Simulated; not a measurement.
# Silver, bcc: r²SCAN0 at the r²SCAN geometry

How do the levels change when part of the exchange is made exact, and what does it cost? Spin polarisation is left out. The geometry was relaxed under r²SCAN beforehand and is kept. Exact exchange is dear, so the k-mesh is coarse, and r²SCAN is run on the same mesh for comparison.

Program: an electronic-structure code. Level of theory: DFT, plane waves (500 eV) with PBE-made PAW files, scalar-relativistic; functionals as named at each step. These are calculated values, not measurements.

## 1. Starting point

The structure is cubic, space group Im-3m (No. 229). Conventional cell: a = 3.268 Å, b = 3.268 Å, c = 3.268 Å, α = 90.00°, β = 90.00°, γ = 90.00°. Around Ag (site symmetry m-3m) lie 8 Ag at 2.83 Å.

As a file:

```
CELL_PARAMETERS angstrom
-1.63402 1.63402 1.63402
1.63402 -1.63402 1.63402
1.63402 1.63402 -1.63402
ATOMIC_POSITIONS crystal
Ag 0.00000 0.00000 0.00000
```

## 2. r²SCAN, coarse mesh

The run with r²SCAN.

input.yaml reads:

```yaml
crystal:
  lattice:
    - [-1.634021903, 1.634021903, 1.634021903]
    - [1.634021903, -1.634021903, 1.634021903]
    - [1.634021903, 1.634021903, -1.634021903]
  atoms:
    - { symbol: Ag, position: [0.0, 0.0, 0.0] }
hamiltonian:
  xc: r2scan
  pseudopotentials:
    kind: paw
    paw:
      Ag: "pseudopotentials/Ag.paw"
basis:
  ecutwfc: 500
  fft_grid_basis: typed
kpoints:
  mp_grid: { grid: [7, 7, 7], shift: [0, 0, 0] }
magnetization:
  spin_polarized: false
scf:
  occupations: { method: fermi_dirac, width: 0.1 }
```

Command:

```
dft run input.yaml --threads 4 --pin off --max-ram 8192MiB --backend cpu --events-out ev --progress --plain --runs-dir out
```

The program printed (excerpt; [...] marks lines left out):

```text
Warning: RAYON_NUM_THREADS=4 ignored (pool sized by the plan → 4); use --threads N
[...]
Pseudopotentials: kind: paw
Pseudopotential: Ag, paw, valence charge 19, recommended cutoff 500 eV (meta_gga), <dir>
Functional definition: r2SCAN
[...]
Crystal: 1 atoms, lattice volume = 17.452 Å³
Basis set: ecut = 500 eV, 429 PW (Γ), exchange–correlation on 96×96×96 points (64 copies of the dense FFT grid, shifted against one another)
Bands: 14, of which v1, the nominal top of the filled ones, is band 10 counted from 1 (9 counted from 0)
Symmetry: 48 space group operations
Space group: Im-3m (ITA 229), of the structure as read, at distance tolerance 2.6e-5 Å
k-points: 20 of 343
[...]
SCF iter   1: F=—  HF=-7603.936023 eV  |F-HF|=—  |Δ(HF+E_count)|=         —  Δρ=1.09e-2  dr2=1.96e-2  dr2_τ=5.99e-4  ethr=1.77e-3  ⟨swp⟩=4.5  Hψ=1394  notcnv=0
[...]
SCF iter   6: F=-7603.932412 eV  HF=-7603.932412 eV  |F-HF|=1.86e-9  |Δ(HF+E_count)|=   4.49e-8  Δρ=4.34e-6  dr2=1.04e-9  dr2_τ=1.54e-10  ethr=5.26e-10  ⟨swp⟩=2.0  Hψ=551  notcnv=0
[...]
SCF converged after 6 iterations
Free energy (F): -7603.932412 eV
[...]
E sigma→0 (E₀):  -7603.926604 eV
Entropy (-TS):   -0.011615 eV (-11.615 meV/atom)
Fermi energy:    16.843716 eV
[...]
```

Wall time 0.65 s (4 threads of Arm Neoverse N1, shared host); peak memory 0.29 GiB.

## 3. r²SCAN0 on the coarse mesh

The run with r²SCAN0.

input.yaml: that of step 2 with these lines changed.

```diff
@@ -8,3 +8,3 @@
 hamiltonian:
-  xc: r2scan
+  xc: r2scan0
   pseudopotentials:
```

Command:

```
dft run input.yaml --threads 4 --pin off --max-ram 8192MiB --backend cpu --events-out ev --progress --plain --runs-dir out
```

The program printed (excerpt; [...] marks lines left out):

```text
Warning: RAYON_NUM_THREADS=4 ignored (pool sized by the plan → 4); use --threads N
[...]
Pseudopotentials: kind: paw
Pseudopotential: Ag, paw, valence charge 19, recommended cutoff 500 eV (meta_gga), <dir>
Functional definition: r2SCAN0
[...]
Crystal: 1 atoms, lattice volume = 17.452 Å³
Basis set: ecut = 500 eV, 429 PW (Γ), exchange–correlation on 96×96×96 points (64 copies of the dense FFT grid, shifted against one another)
Bands: 14, of which v1, the nominal top of the filled ones, is band 10 counted from 1 (9 counted from 0)
Symmetry: 48 space group operations
Space group: Im-3m (ITA 229), of the structure as read, at distance tolerance 2.6e-5 Å
k-points: 20 of 343
[...]
SCF iter   1: F=—  HF=-7603.935524 eV  |F-HF|=—  |Δ(HF+E_count)|=         —  Δρ=1.02e-2  dr2=1.66e-2  dr2_τ=6.55e-4  ethr=1.77e-3  ⟨swp⟩=8.0  Hψ=1206  notcnv=0
[...]
Frozen-core exchange: fock
[...]
hybrid outer 2: dexx = +2.409e-7 eV, tail = 1.80e-7 eV, Δε = 2.27e-3 eV (about 3.74e-4 eV left of the loop's levels)
hybrid SCF converged: 2 outer / 6 inner (+7 warm-up), last move |dexx| = 2.41e-7 eV, tail = 1.80e-7 eV
Stability not checked: this state was not tested for a lower state beside it, because the functional holds exact exchange (a hybrid, or Hartree-Fock), whose exchange loop this test does not read (fock_operator; see scf.lower_state_search)
Free energy (F): -7603.342010 eV
Frozen-core exchange: fock
[...]
E sigma→0 (E₀):  -7603.338130 eV
Entropy (-TS):   -0.007760 eV (-7.760 meV/atom)
Fermi energy:    16.610453 eV
[...]
--- Band table (eV; the first three rows and the last of 20) ---
  k-point 0: bands = ["-82.5440", "-43.9979", "-43.9979", "-43.9979", "7.6909", "9.8493", "9.8493", "9.8493", "11.2017", "11.2017", "36.1159", "36.1159"]
[...]
  guard bands above this table: 2 of the run's 14 bands. The solve was not asked for them (output.publish_guard_bands: true or output.eigenvalues: true publishes all)
```

It took 6.6 s on 4 threads of Arm Neoverse N1, shared host; peak memory 0.93 GiB.

## 4. Side by side

```
functional               gap on the mesh  Fermi energy (eV)  SCF cycles  exchange loops  CPU time
    r²SCAN  none (levels filled in part)             16.844           6               -     1.6 s
   r²SCAN0  none (levels filled in part)             16.610          13               2      20 s
```

## 5. What came out

| quantity | value |
| --- | --- |
| r²SCAN: gap | none (levels filled in part) |
| r²SCAN0: gap | none (levels filled in part) |
| r²SCAN0: SCF cycles, exchange loops | 13, 2 |
| r²SCAN0: CPU time over that of r²SCAN | 12 |
| r²SCAN0: relative to fcc | +44 meV/atom |

Both r²SCAN and r²SCAN0 leave levels filled in part. The hybrid took 12 times as much CPU time as r²SCAN on the same settings. r²SCAN0 needed 2 outer loops of the exchange operator. The dense-mesh value adds +15.7 meV/atom, the change that r²SCAN shows between the coarse mesh and its own dense run (not shown). Under r²SCAN0 it lies 44 meV/atom above fcc (computed apart in the same way); on such meshes a few tens of meV are uncertain for metals. The total energies in the logs cannot be compared from one functional to another.
